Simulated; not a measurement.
# AsF: one candidate structure, part 3 of 4

Aim: relax AsF from this start, wurtzite type (P6_3mc, No. 186), and see where it ends.

DFT PBE, scalar-relativistic, plane waves, PAW. Earlier steps stand in the parts before.

## (4) Relaxing cell and atoms (candidate A)

Input file input.yaml:

```yaml
crystal:
  lattice:
    - [3.0386108823, 0.0, 0.0]
    - [-1.5193054412, 2.6315142163, 0.0]
    - [0.0, 0.0, 8.6184265544]
  atoms:
    - { symbol: As, position: [0.3333333333, 0.6666666667, 0.0855384199] }
    - { symbol: As, position: [0.6666666667, 0.3333333333, 0.5855384199] }
    - { symbol: F, position: [0.3333333333, 0.6666666667, 0.2965615801] }
    - { symbol: F, position: [0.6666666667, 0.3333333333, 0.7965615801] }
basis:
  ecutwfc: 420
kpoints:
  mp_grid: { grid: [18, 18, 6] }
hamiltonian:
  xc: pbe
scf:
  occupations: { method: gaussian, width: 0.1 }
output:
  forces: true
  stress: true
  eigenvalues: true
relax:
  adjacent_minimum: "off"
  f_tol: 0.01
  max_steps: 80
  cell: { stress_tol: 0.05 }
```

Launch:

```sh
> dft run input.yaml --threads 1 --pin off --max-ram 2560MiB --backend cpu --events-out ev --progress --plain --runs-dir out
```

Log:

```text
Warning: RAYON_NUM_THREADS=1 ignored (pool sized by the plan → 1); use --threads N
Engine: dft, aarch64-unknown-linux-gnu
Pseudopotentials: kind: paw
Pseudopotential: As, paw, valence charge 15, recommended cutoff 420 eV (normal), As.paw
Pseudopotential: F, paw, valence charge 7, recommended cutoff 420 eV (normal), F.paw
Functional definition: PBE
  parameter kappa = 0.804
  parameter beta = 0.06672455060314922
  exchange = pbe_x(kappa = kappa, mu = beta*pi^2/3)
  correlation = pbe_c(beta = beta)
Crystal: 4 atoms, lattice volume = 68.914 Å³
Basis set: ecut = 420 eV, 1325 PW (Γ), exchange–correlation on 48×48×120 points (8 copies of the dense FFT grid, shifted against one another)
Bands: 27, of which v1, the nominal top of the filled ones, is band 22 counted from 1 (21 counted from 0)
Symmetry: 12 space group operations
Space group: P63mc (ITA 186), of the structure as read, at distance tolerance 4.1e-5 Å
k-points: 148 of 1944 (time reversal used)
Non-local potential: As, projectors of the file, l = 0: 2, l = 1: 2, l = 2: 3, l = 3: 1
Non-local potential: F, projectors of the file, l = 0: 2, l = 1: 2, l = 2: 1
PAW form: soft (Blöchl's): semilocal exchange-correlation on the pseudo side does not see the compensation charge
PAW one-centre angular grid: As, 590 points (default); XC on 64 Gauss nodes
PAW one-centre angular grid: F, 110 points (default); XC on 64 Gauss nodes
Initial density: superposition of atomic densities (neutral atoms: chi_scale 0, normalization atom), corrected by the library's trained network
Initial wavefunctions: pseudopotential atomic-orbital guess
Functional: x = pbe(κ = 0.804, μ = 0.2195149727645171), c = pbe(β = 0.06672455060314922)
SCF iter   1: F=—  HF=-11327.652457 eV  |F-HF|=—  |Δ(HF+E_count)|=         —  Δρ=4.13e-3  dr2=1.38e-2  ethr=1.77e-3  ⟨swp⟩=5.2  Hψ=17119  notcnv=0
preconditioner: auto → LDOS  [metal: Δε(μ)=0.031 eV  Ē_g=9.818 eV  σ=0.100 eV  W_gap=0.17  n_scr=24 (ndim 8)  ℏωp=20.0 eV  f_vac=0.063  D(μ)=1.58/eV (n_scr^D=4)  β→1.0]
SCF iter   2: F=—  HF=-11327.651263 eV  |F-HF|=—  |Δ(HF+E_count)|=   1.19e-3  Δρ=2.55e-3  dr2=2.36e-3  ethr=3.15e-5  ⟨swp⟩=2.0  Hψ=6853  notcnv=0  defer=35
SCF iter   3: F=—  HF=-11327.650730 eV  |F-HF|=—  |Δ(HF+E_count)|=   5.33e-4  Δρ=9.37e-4  dr2=3.68e-4  ethr=5.36e-6  ⟨swp⟩=2.0  Hψ=5636  notcnv=0  defer=35
SCF iter   4: F=—  HF=-11327.650678 eV  |F-HF|=—  |Δ(HF+E_count)|=   5.21e-5  Δρ=2.11e-4  dr2=2.34e-5  ethr=8.37e-7  ⟨swp⟩=2.0  Hψ=4828  notcnv=0  defer=35
SCF iter   5: F=—  HF=-11327.650750 eV  |F-HF|=—  |Δ(HF+E_count)|=   7.22e-5  Δρ=3.64e-5  dr2=1.13e-6  ethr=5.32e-8  ⟨swp⟩=2.0  Hψ=5038  notcnv=0  defer=35
SCF iter   6: F=-11327.650750 eV  HF=-11327.650750 eV  |F-HF|=2.12e-8  |Δ(HF+E_count)|=   1.53e-7  Δρ=6.07e-6  dr2=1.27e-8  ethr=2.27e-10  ⟨swp⟩=5.8  Hψ=18371  notcnv=0
SCF 1 converged in 6 iterations: F = -11327.650750 eV  dr2 = 1.27e-8
relax step   1: F+E_penalty+E_count = -11327.65074995 eV  Δ(F+E_penalty+E_count) = +0.000e0 eV  max|allowed force component| = 3.941e-2 eV/Å  Δτ_max = 0.0000 Å  P = -1.126 GPa  Ω = 68.914 Å³  (6 SCF iters, dr2 threshold 1.00e-7 eV, accepted)
Crystal: 4 atoms, lattice volume = 65.638 Å³
Basis set: ecut = 420 eV, 1253 PW (Γ), exchange–correlation on 48×48×120 points (8 copies of the dense FFT grid, shifted against one another)
Initial density: handed on by an earlier stage of this run
Initial wavefunctions: those handed on with the density
iter 1 solved again at ethr=1.11e-4 eV; its pass at ethr=3.10e-3 eV (dr2=4.89e-2 eV) is discarded
SCF iter   1: F=—  HF=-11327.665922 eV  |F-HF|=—  |Δ(HF+E_count)|=         —  Δρ=9.31e-3  dr2=4.88e-2  ethr=1.11e-4  ⟨swp⟩=1.0  Hψ=20048  notcnv=0
preconditioner: auto → LDOS  [metal: Δε(μ)=0.018 eV  Ē_g=9.976 eV  σ=0.100 eV  W_gap=0.10  n_scr=12 (ndim 8)  ℏωp=20.5 eV  f_vac=0.057  D(μ)=1.65/eV (n_scr^D=4)  β→1.0]
SCF iter   2: F=—  HF=-11327.656496 eV  |F-HF|=—  |Δ(HF+E_count)|=   9.43e-3  Δρ=4.30e-3  dr2=6.59e-3  ethr=1.11e-4  ⟨swp⟩=2.0  Hψ=6104  notcnv=0
SCF iter   3: F=—  HF=-11327.654831 eV  |F-HF|=—  |Δ(HF+E_count)|=   1.66e-3  Δρ=1.61e-3  dr2=1.27e-3  ethr=1.50e-5  ⟨swp⟩=2.8  Hψ=7769  notcnv=0
SCF iter   4: F=—  HF=-11327.654587 eV  |F-HF|=—  |Δ(HF+E_count)|=   2.44e-4  Δρ=4.73e-4  dr2=1.05e-4  ethr=2.90e-6  ⟨swp⟩=2.9  Hψ=7506  notcnv=0
SCF iter   5: F=—  HF=-11327.654604 eV  |F-HF|=—  |Δ(HF+E_count)|=   1.64e-5  Δρ=6.65e-5  dr2=4.61e-6  ethr=2.39e-7  ⟨swp⟩=2.9  Hψ=7580  notcnv=0
SCF iter   6: F=-11327.654603 eV  HF=-11327.654603 eV  |F-HF|=1.39e-7  |Δ(HF+E_count)|=   9.23e-7  Δρ=1.65e-5  dr2=1.26e-7  ethr=9.09e-10  ⟨swp⟩=5.1  Hψ=21363  notcnv=0
SCF 2 converged in 6 iterations: F = -11327.654603 eV  dr2 = 1.26e-7
relax step   2: F+E_penalty+E_count = -11327.65460274 eV  Δ(F+E_penalty+E_count) = -3.853e-3 eV  max|allowed force component| = 2.509e-2 eV/Å  Δτ_max = 0.0181 Å  P = +1.741 GPa  Ω = 65.638 Å³  energy of the carried Pulay correction = +7.551e-3 eV  (6 SCF iters, dr2 threshold 4.00e-7 eV, rejected (line search))
Crystal: 4 atoms, lattice volume = 67.849 Å³
Basis set: ecut = 420 eV, 1289 PW (Γ), exchange–correlation on 48×48×120 points (8 copies of the dense FFT grid, shifted against one another)
iter 1 solved again at ethr=4.59e-5 eV; its pass at ethr=3.10e-3 eV (dr2=2.02e-2 eV) is discarded
SCF iter   1: F=—  HF=-11327.675036 eV  |F-HF|=—  |Δ(HF+E_count)|=         —  Δρ=5.18e-3  dr2=2.02e-2  ethr=4.59e-5  ⟨swp⟩=1.0  Hψ=22530  notcnv=0
preconditioner: auto → LDOS  [metal: Δε(μ)=0.018 eV  Ē_g=10.005 eV  σ=0.100 eV  W_gap=0.10  n_scr=24 (ndim 8)  ℏωp=20.2 eV  f_vac=0.065  D(μ)=1.69/eV (n_scr^D=4)  β→1.0]
SCF iter   2: F=—  HF=-11327.670483 eV  |F-HF|=—  |Δ(HF+E_count)|=   4.55e-3  Δρ=2.82e-3  dr2=2.69e-3  ethr=4.59e-5  ⟨swp⟩=2.0  Hψ=6093  notcnv=0
SCF iter   3: F=—  HF=-11327.669847 eV  |F-HF|=—  |Δ(HF+E_count)|=   6.36e-4  Δρ=1.10e-3  dr2=5.45e-4  ethr=6.12e-6  ⟨swp⟩=2.2  Hψ=6295  notcnv=0
SCF iter   4: F=—  HF=-11327.669750 eV  |F-HF|=—  |Δ(HF+E_count)|=   9.70e-5  Δρ=3.12e-4  dr2=4.87e-5  ethr=1.24e-6  ⟨swp⟩=2.7  Hψ=7091  notcnv=0
SCF iter   5: F=—  HF=-11327.669794 eV  |F-HF|=—  |Δ(HF+E_count)|=   4.43e-5  Δρ=4.37e-5  dr2=1.94e-6  ethr=1.11e-7  ⟨swp⟩=2.0  Hψ=5101  notcnv=0
SCF iter   6: F=—  HF=-11327.669794 eV  |F-HF|=—  |Δ(HF+E_count)|=   4.84e-8  Δρ=9.28e-6  dr2=3.94e-8  ethr=4.41e-9  ⟨swp⟩=2.0  Hψ=7166  notcnv=0
SCF iter   7: F=—  HF=-11327.669794 eV  |F-HF|=—  |Δ(HF+E_count)|=   6.58e-8  Δρ=2.25e-6  dr2=2.77e-9  ethr=8.95e-11  ⟨swp⟩=2.0  Hψ=5477  notcnv=0
SCF iter   8: F=—  HF=-11327.669794 eV  |F-HF|=—  |Δ(HF+E_count)|=  7.17e-10  Δρ=5.00e-7  dr2=1.45e-10  ethr=6.30e-12  ⟨swp⟩=2.0  Hψ=7239  notcnv=0
SCF iter   9: F=-11327.669794 eV  HF=-11327.669794 eV  |F-HF|=1.46e-11  |Δ(HF+E_count)|=  1.20e-10  Δρ=1.10e-7  dr2=5.16e-12  ethr=1.00e-12  ⟨swp⟩=4.5  Hψ=14721  notcnv=0
SCF 3 converged in 9 iterations: F = -11327.669794 eV  dr2 = 5.16e-12
relax step   3: F+E_penalty+E_count = -11327.66979425 eV  Δ(F+E_penalty+E_count) = -1.904e-2 eV  max|allowed force component| = 2.439e-2 eV/Å  Δτ_max = 0.0126 Å  P = -0.166 GPa  Ω = 67.849 Å³  energy of the carried Pulay correction = +2.415e-3 eV  (9 SCF iters, accepted)
Crystal: 4 atoms, lattice volume = 67.894 Å³
iter 1 solved again at ethr=7.09e-8 eV; its pass at ethr=3.10e-3 eV (dr2=3.12e-5 eV) is discarded
SCF iter   1: F=—  HF=-11327.669666 eV  |F-HF|=—  |Δ(HF+E_count)|=         —  Δρ=4.59e-4  dr2=3.19e-5  ethr=7.09e-8  ⟨swp⟩=2.4  Hψ=18200  notcnv=0
preconditioner: auto → LDOS  [metal: Δε(μ)=0.017 eV  Ē_g=9.950 eV  σ=0.100 eV  W_gap=0.10  n_scr=24 (ndim 8)  ℏωp=20.2 eV  f_vac=0.065  D(μ)=1.68/eV (n_scr^D=4)  β→1.0]
SCF iter   2: F=—  HF=-11327.669710 eV  |F-HF|=—  |Δ(HF+E_count)|=   4.33e-5  Δρ=1.48e-4  dr2=8.43e-6  ethr=7.09e-8  ⟨swp⟩=2.5  Hψ=7316  notcnv=0
SCF iter   3: F=—  HF=-11327.669707 eV  |F-HF|=—  |Δ(HF+E_count)|=   2.38e-6  Δρ=3.25e-5  dr2=3.67e-7  ethr=1.92e-8  ⟨swp⟩=2.8  Hψ=7113  notcnv=0
SCF iter   4: F=-11327.669707 eV  HF=-11327.669707 eV  |F-HF|=6.31e-10  |Δ(HF+E_count)|=   8.81e-8  Δρ=4.94e-6  dr2=1.05e-8  ethr=2.00e-10  ⟨swp⟩=5.1  Hψ=17845  notcnv=0
SCF 4 converged in 4 iterations: F = -11327.669707 eV  dr2 = 1.05e-8
relax step   4: F+E_penalty+E_count = -11327.66970728 eV  Δ(F+E_penalty+E_count) = +8.698e-5 eV  max|allowed force component| = 1.675e-2 eV/Å  Δτ_max = 0.0018 Å  P = -0.040 GPa  Ω = 67.894 Å³  energy of the carried Pulay correction = +2.311e-3 eV  (4 SCF iters, dr2 threshold 8.82e-8 eV, accepted)
Crystal: 4 atoms, lattice volume = 67.713 Å³
iter 1 solved again at ethr=2.06e-7 eV; its pass at ethr=3.10e-3 eV (dr2=9.07e-5 eV) is discarded
SCF iter   1: F=—  HF=-11327.670190 eV  |F-HF|=—  |Δ(HF+E_count)|=         —  Δρ=4.18e-4  dr2=1.02e-4  ethr=2.06e-7  ⟨swp⟩=2.0  Hψ=18964  notcnv=0
preconditioner: auto → LDOS  [metal: Δε(μ)=0.010 eV  Ē_g=9.949 eV  σ=0.100 eV  W_gap=0.06  n_scr=24 (ndim 8)  ℏωp=20.2 eV  f_vac=0.064  D(μ)=1.68/eV (n_scr^D=4)  β→1.0]
SCF iter   2: F=—  HF=-11327.670172 eV  |F-HF|=—  |Δ(HF+E_count)|=   1.81e-5  Δρ=2.45e-4  dr2=2.03e-5  ethr=2.06e-7  ⟨swp⟩=2.0  Hψ=5770  notcnv=0
SCF iter   3: F=—  HF=-11327.670213 eV  |F-HF|=—  |Δ(HF+E_count)|=   4.05e-5  Δρ=5.88e-5  dr2=1.74e-6  ethr=4.61e-8  ⟨swp⟩=2.0  Hψ=5724  notcnv=0
SCF iter   4: F=-11327.670213 eV  HF=-11327.670213 eV  |F-HF|=2.28e-8  |Δ(HF+E_count)|=   2.11e-7  Δρ=8.40e-6  dr2=6.11e-8  ethr=1.67e-10  ⟨swp⟩=3.4  Hψ=16662  notcnv=0
SCF 5 converged in 4 iterations: F = -11327.670213 eV  dr2 = 6.11e-8
relax step   5: F+E_penalty+E_count = -11327.67021257 eV  Δ(F+E_penalty+E_count) = -5.053e-4 eV  max|allowed force component| = 6.277e-4 eV/Å  Δτ_max = 0.0007 Å  P = +0.018 GPa  Ω = 67.713 Å³  energy of the carried Pulay correction = +2.726e-3 eV  (4 SCF iters, dr2 threshold 7.36e-8 eV, accepted)
Basis set: ecut = 420 eV, 1289 PW (Γ), exchange–correlation on 40×40×120 points (8 copies of the dense FFT grid, shifted against one another)
Initial wavefunctions: pseudopotential atomic-orbital guess (no wavefunctions were taken with the density)
iter 1 solved again at ethr=4.45e-8 eV; its pass at ethr=3.10e-3 eV (dr2=1.96e-5 eV) is discarded
SCF iter   1: F=—  HF=-11327.667412 eV  |F-HF|=—  |Δ(HF+E_count)|=         —  Δρ=2.05e-4  dr2=3.78e-6  ethr=4.45e-8  ⟨swp⟩=2.6  Hψ=26056  notcnv=0
preconditioner: auto → LDOS  [metal: Δε(μ)=0.010 eV  Ē_g=9.953 eV  σ=0.100 eV  W_gap=0.05  n_scr=24 (ndim 8)  ℏωp=20.2 eV  f_vac=0.065  D(μ)=1.68/eV (n_scr^D=4)  β→1.0]
SCF iter   2: F=—  HF=-11327.667523 eV  |F-HF|=—  |Δ(HF+E_count)|=   1.11e-4  Δρ=8.70e-5  dr2=2.67e-6  ethr=8.60e-9  ⟨swp⟩=2.0  Hψ=5770  notcnv=0
SCF iter   3: F=—  HF=-11327.667522 eV  |F-HF|=—  |Δ(HF+E_count)|=   8.09e-7  Δρ=1.38e-5  dr2=3.81e-8  ethr=6.06e-9  ⟨swp⟩=2.0  Hψ=5693  notcnv=0
SCF iter   4: F=—  HF=-11327.667522 eV  |F-HF|=—  |Δ(HF+E_count)|=   6.74e-8  Δρ=1.38e-6  dr2=1.28e-9  ethr=8.66e-11  ⟨swp⟩=2.0  Hψ=6267  notcnv=0
SCF iter   5: F=—  HF=-11327.667522 eV  |F-HF|=—  |Δ(HF+E_count)|=  3.47e-10  Δρ=4.49e-7  dr2=1.63e-10  ethr=2.92e-12  ⟨swp⟩=2.0  Hψ=7265  notcnv=0
SCF iter   6: F=-11327.667522 eV  HF=-11327.667522 eV  |F-HF|=1.09e-11  |Δ(HF+E_count)|=  3.27e-11  Δρ=1.59e-7  dr2=2.10e-11  ethr=1.00e-12  ⟨swp⟩=4.1  Hψ=14292  notcnv=0
SCF 6 converged in 6 iterations: F = -11327.667522 eV  dr2 = 2.10e-11
relax step   6: F+E_penalty+E_count = -11327.66752216 eV  Δ(F+E_penalty+E_count) = +2.690e-3 eV  max|allowed force component| = 1.399e-3 eV/Å  Δτ_max = 0.0000 Å  P = -0.068 GPa  Ω = 67.713 Å³  stress off target by 8.48e-2 GPa  SCF on the basis re-selected at this cell (its energy is not comparable with the rows above)  (6 SCF iters)
basis re-selected at this cell: Δ(F+E_penalty+E_count) = +2.690e-3 eV, ΔP = -0.086 GPa vs the last step (what re-selecting the basis moved, of the pressure what is left beyond the Pulay correction that the steps carried, after the strain that the cell walked since its last selection, with what the two solves' SCF thresholds leave and, on support functions, any second-order correction that the steps lacked; it is no measure of the basis error at this ecutwfc). The dense FFT grid was sized anew with the basis: this SCF ran on 20×20×60 points, the steps before it on 24×24×60, so part of this shift can come from that change (see relax.cell in the input reference). This SCF's stress stands 8.48e-2 GPa from its target on what of the cell is left free (relax.cell.stress_tol is 5.00e-2 GPa) and its largest allowed force component is 1.40e-3 eV/Å (relax.f_tol is 1.00e-2 eV/Å): not within both, so this SCF does not close the relaxation
Crystal: 4 atoms, lattice volume = 67.575 Å³
iter 1 solved again at ethr=1.47e-7 eV; its pass at ethr=3.10e-3 eV (dr2=6.45e-5 eV) is discarded
SCF iter   1: F=—  HF=-11327.667808 eV  |F-HF|=—  |Δ(HF+E_count)|=         —  Δρ=3.36e-4  dr2=7.20e-5  ethr=1.47e-7  ⟨swp⟩=2.4  Hψ=18277  notcnv=0
preconditioner: auto → LDOS  [metal: Δε(μ)=0.013 eV  Ē_g=9.955 eV  σ=0.100 eV  W_gap=0.07  n_scr=24 (ndim 8)  ℏωp=20.2 eV  f_vac=0.063  D(μ)=1.68/eV (n_scr^D=4)  β→1.0]
SCF iter   2: F=—  HF=-11327.667870 eV  |F-HF|=—  |Δ(HF+E_count)|=   6.13e-5  Δρ=1.64e-4  dr2=1.09e-5  ethr=1.47e-7  ⟨swp⟩=2.2  Hψ=5658  notcnv=0
SCF iter   3: F=—  HF=-11327.667864 eV  |F-HF|=—  |Δ(HF+E_count)|=   5.54e-6  Δρ=5.10e-5  dr2=1.33e-6  ethr=2.48e-8  ⟨swp⟩=2.0  Hψ=5774  notcnv=0
SCF iter   4: F=—  HF=-11327.667864 eV  |F-HF|=—  |Δ(HF+E_count)|=   1.78e-7  Δρ=8.44e-6  dr2=5.96e-8  ethr=3.02e-9  ⟨swp⟩=2.0  Hψ=5137  notcnv=0
SCF iter   5: F=-11327.667864 eV  HF=-11327.667864 eV  |F-HF|=5.95e-10  |Δ(HF+E_count)|=   3.26e-9  Δρ=1.90e-6  dr2=2.20e-9  ethr=4.08e-11  ⟨swp⟩=4.2  Hψ=13976  notcnv=0
SCF 7 converged in 5 iterations: F = -11327.667864 eV  dr2 = 2.20e-9
relax step   7: F+E_penalty+E_count = -11327.66786387 eV  Δ(F+E_penalty+E_count) = -3.417e-4 eV  max|allowed force component| = 5.102e-4 eV/Å  Δτ_max = 0.0009 Å  P = -0.003 GPa  Ω = 67.575 Å³  energy of the carried Pulay correction = +3.088e-4 eV  (5 SCF iters, dr2 threshold 1.80e-8 eV, accepted)
iter 1 solved again at ethr=2.89e-8 eV; its pass at ethr=3.10e-3 eV (dr2=1.27e-5 eV) is discarded
SCF iter   1: F=—  HF=-11327.667507 eV  |F-HF|=—  |Δ(HF+E_count)|=         —  Δρ=1.60e-5  dr2=3.18e-8  ethr=2.89e-8  ⟨swp⟩=2.7  Hψ=26110  notcnv=0
preconditioner: auto → LDOS  [metal: Δε(μ)=0.013 eV  Ē_g=9.959 eV  σ=0.100 eV  W_gap=0.07  n_scr=24 (ndim 8)  ℏωp=20.2 eV  f_vac=0.064  D(μ)=1.68/eV (n_scr^D=4)  β→1.0]
SCF iter   2: F=—  HF=-11327.667582 eV  |F-HF|=—  |Δ(HF+E_count)|=   7.43e-5  Δρ=9.19e-6  dr2=2.91e-8  ethr=7.22e-11  ⟨swp⟩=2.0  Hψ=7266  notcnv=0
SCF iter   3: F=—  HF=-11327.667582 eV  |F-HF|=—  |Δ(HF+E_count)|=   8.69e-9  Δρ=1.10e-6  dr2=1.82e-10  ethr=6.62e-11  ⟨swp⟩=2.0  Hψ=5644  notcnv=0
SCF iter   4: F=-11327.667582 eV  HF=-11327.667582 eV  |F-HF|=5.46e-12  |Δ(HF+E_count)|=  2.26e-10  Δρ=1.43e-7  dr2=1.31e-11  ethr=1.00e-12  ⟨swp⟩=4.7  Hψ=14984  notcnv=0
SCF 8 converged in 4 iterations: F = -11327.667582 eV  dr2 = 1.31e-11
relax step   8: F+E_penalty+E_count = -11327.66758153 eV  Δ(F+E_penalty+E_count) = +2.823e-4 eV  max|allowed force component| = 5.045e-4 eV/Å  Δτ_max = 0.0000 Å  P = -0.007 GPa  Ω = 67.575 Å³  stress off target by 8.92e-3 GPa  SCF on the basis re-selected at this cell (its energy is not comparable with the rows above)  (4 SCF iters)
basis re-selected at this cell: Δ(F+E_penalty+E_count) = +2.823e-4 eV, ΔP = -0.005 GPa vs the last step (what re-selecting the basis moved, of the pressure what is left beyond the Pulay correction that the steps carried, after the strain that the cell walked since its last selection, with what the two solves' SCF thresholds leave and, on support functions, any second-order correction that the steps lacked; it is no measure of the basis error at this ecutwfc). This SCF's stress stands 8.92e-3 GPa from its target on what of the cell is left free (relax.cell.stress_tol is 5.00e-2 GPa) and its largest allowed force component is 5.04e-4 eV/Å (relax.f_tol is 1.00e-2 eV/Å): within both
SCF converged after 4 iterations
Free energy (F): -11327.667582 eV
Harris-Foulkes:  -11327.667582 eV  (|F-HF|=5.46e-12)
Internal energy: -11327.659175 eV  (E = F + TS)
E sigma→0 (E₀):  -11327.663378 eV
Entropy (-TS):   -0.008407 eV (-2.102 meV/atom)
Fermi energy:    7.628041 eV
--- Per-component energies (eV) ---
  E_band       = -623.311178
  E_kinetic    = 612.837018
  E_local      = -4748.387407  (includes V_loc(G=0)·N_el)
  E_nonlocal   = -1194.461243
  E_hartree    = 2365.460353
  E_xc         = -315.581449
  E_vxc        = -359.541176  (∫ρ·V_xc dr)
  E_paw        = -4069.115865  (= ΣΔE_a)
  E_vpaw       = 335.316712  (= ΣTr[D̂ρ^β])
  E_aug_tail   = 0.004129  (compensation charges beyond the density's cutoff)
  E_ewald      = -3978.414711
  E_smearing   = -0.008407  (= −TS)
  E_closure    = 0.000000  (closes the sum)
  Σ components = -11327.667582   (vs F -11327.667582, Δ=0.00e0)
--- Forces (eV/Å), atoms counted from 1 ---
  atom   1  As    -0.00000000    -0.00000000    -0.00050752
  atom   2  As     0.00000000     0.00000000    -0.00050752
  atom   3  F     -0.00000000    -0.00000000     0.00050138
  atom   4  F      0.00000000     0.00000000     0.00050138
  max |Σ_I F_I| component: 1.23e-5 eV/Å
--- Stress (GPa, compression-positive) ---
       -0.008918       0.000000       0.000000
        0.000000      -0.008918       0.000000
        0.000000       0.000000      -0.004572
  P = ⅓ Tr σ = -0.0075 GPa (-0.075 kbar)
--- Band table (eV; the first three rows and the last of 148) ---
  k-point 0: bands = ["-29.2863", "-29.2852", "-29.1928", "-29.1928", "-29.1927", "-29.1927", "-29.1100", "-29.1100", "-29.1100", "-29.1100", "-17.2434", "-17.2164", "-5.9460", "-5.2716", "-0.2944", "1.6914", "2.8520", "2.8520", "2.8727", "2.8727", "6.8136", "9.5563", "12.6977", "12.6977", "12.8239", "12.8239", "14.8634"]
  k-point 1: bands = ["-29.2862", "-29.2853", "-29.1928", "-29.1928", "-29.1927", "-29.1927", "-29.1100", "-29.1100", "-29.1100", "-29.1100", "-17.2416", "-17.2182", "-5.9077", "-5.3261", "-0.1739", "1.5303", "2.8536", "2.8536", "2.8713", "2.8713", "7.0073", "9.3518", "12.7060", "12.7060", "12.8153", "12.8153", "15.0889"]
  k-point 2: bands = ["-29.2860", "-29.2855", "-29.1928", "-29.1928", "-29.1927", "-29.1927", "-29.1100", "-29.1100", "-29.1100", "-29.1100", "-17.2367", "-17.2232", "-5.7994", "-5.4662", "0.1575", "1.1249", "2.8573", "2.8573", "2.8675", "2.8675", "7.5095", "8.8312", "12.7288", "12.7288", "12.7919", "12.7919", "15.6754"]
  k-point 147: bands = ["-29.2659", "-29.2659", "-29.2025", "-29.2025", "-29.2025", "-29.2025", "-29.0927", "-29.0927", "-29.0927", "-29.0927", "-16.9099", "-16.9099", "-2.4089", "-2.4089", "1.3692", "1.3692", "1.3925", "1.3925", "2.1476", "2.1476", "4.9645", "4.9645", "5.1174", "5.1174", "11.7226", "11.7226", "16.2537"]
--- Relaxed structure (6 steps of the walk, 5 accepted, 2 SCFs on fresh bases) ---
  F+E_penalty+E_count = -11327.66758153 eV   max|allowed force component| = 5.045e-4 eV/Å   (the final SCF, on the basis selected at the relaxed cell)
  cell:  # Å, volume = 67.5747 Å³
    - [2.989232913965942, 2.8398309069608004e-11, -3.237050418690479e-19]
    - [-1.4946164570075646, 2.58875164130889, -2.867855842989596e-19]
    - [-9.181261558823632e-19, -1.4693268748243715e-18, 8.732411385215642]
  atoms:
    - { symbol: As, position: [0.3333333333333333, 0.6666666666666666, 0.08701870167173884] }
    - { symbol: As, position: [0.6666666666666665, 0.3333333333333333, 0.5870187016717388] }
    - { symbol: F, position: [0.3333333333333333, 0.6666666666666666, 0.29508129832826113] }
    - { symbol: F, position: [0.6666666666666665, 0.3333333333333333, 0.7950812983282612] }
```

Wall time 3.2 min (1 thread of Arm Neoverse V2, shared host); peak memory 0.48 GiB.

Relaxation path:

```
step  energy from step 1 (eV/cell)  largest force component (eV/Å)  pressure (GPa)  volume (Å³)
   1                        0.0000                          0.0394           -1.13        68.91
   2                       -0.0039                          0.0251            1.74        65.64
   3                       -0.0190                          0.0244           -0.17        67.85
   4                       -0.0190                          0.0168           -0.04        67.89
   5                       -0.0195                          0.0006            0.02        67.71
   6                       -0.0168                          0.0014           -0.07        67.71
   7                       -0.0171                          0.0005            0.00        67.57
   8                       -0.0168                          0.0005           -0.01        67.57
```

Step 1 is the start. Steps 6, 8 each repeat the geometry before them on a plane-wave basis chosen anew, so the energy can jump there without any move. Step 2 was tried and not accepted. The walk judges its steps with a correction for the finite basis (Pulay term) that this column leaves out, so accepted steps can climb here and lower ones be refused.

|  | before | after | change |
| --- | --- | --- | --- |
| a (Å) | 3.039 | 2.989 | -1.6 % |
| b (Å) | 3.039 | 2.989 | -1.6 % |
| c (Å) | 8.618 | 8.732 | +1.3 % |
| volume (Å³/atom) | 17.23 | 16.89 | -1.9 % |
| shortest distance (Å) | 1.819 | 1.817 | -0.1 % |
| space group (0.01 Å) | P6_3mc | P6_3mc | same |

Forces and stress were held to the start's 12 operations: a distortion of lower symmetry was not tested.

(Part 3 of 4 ends here.)
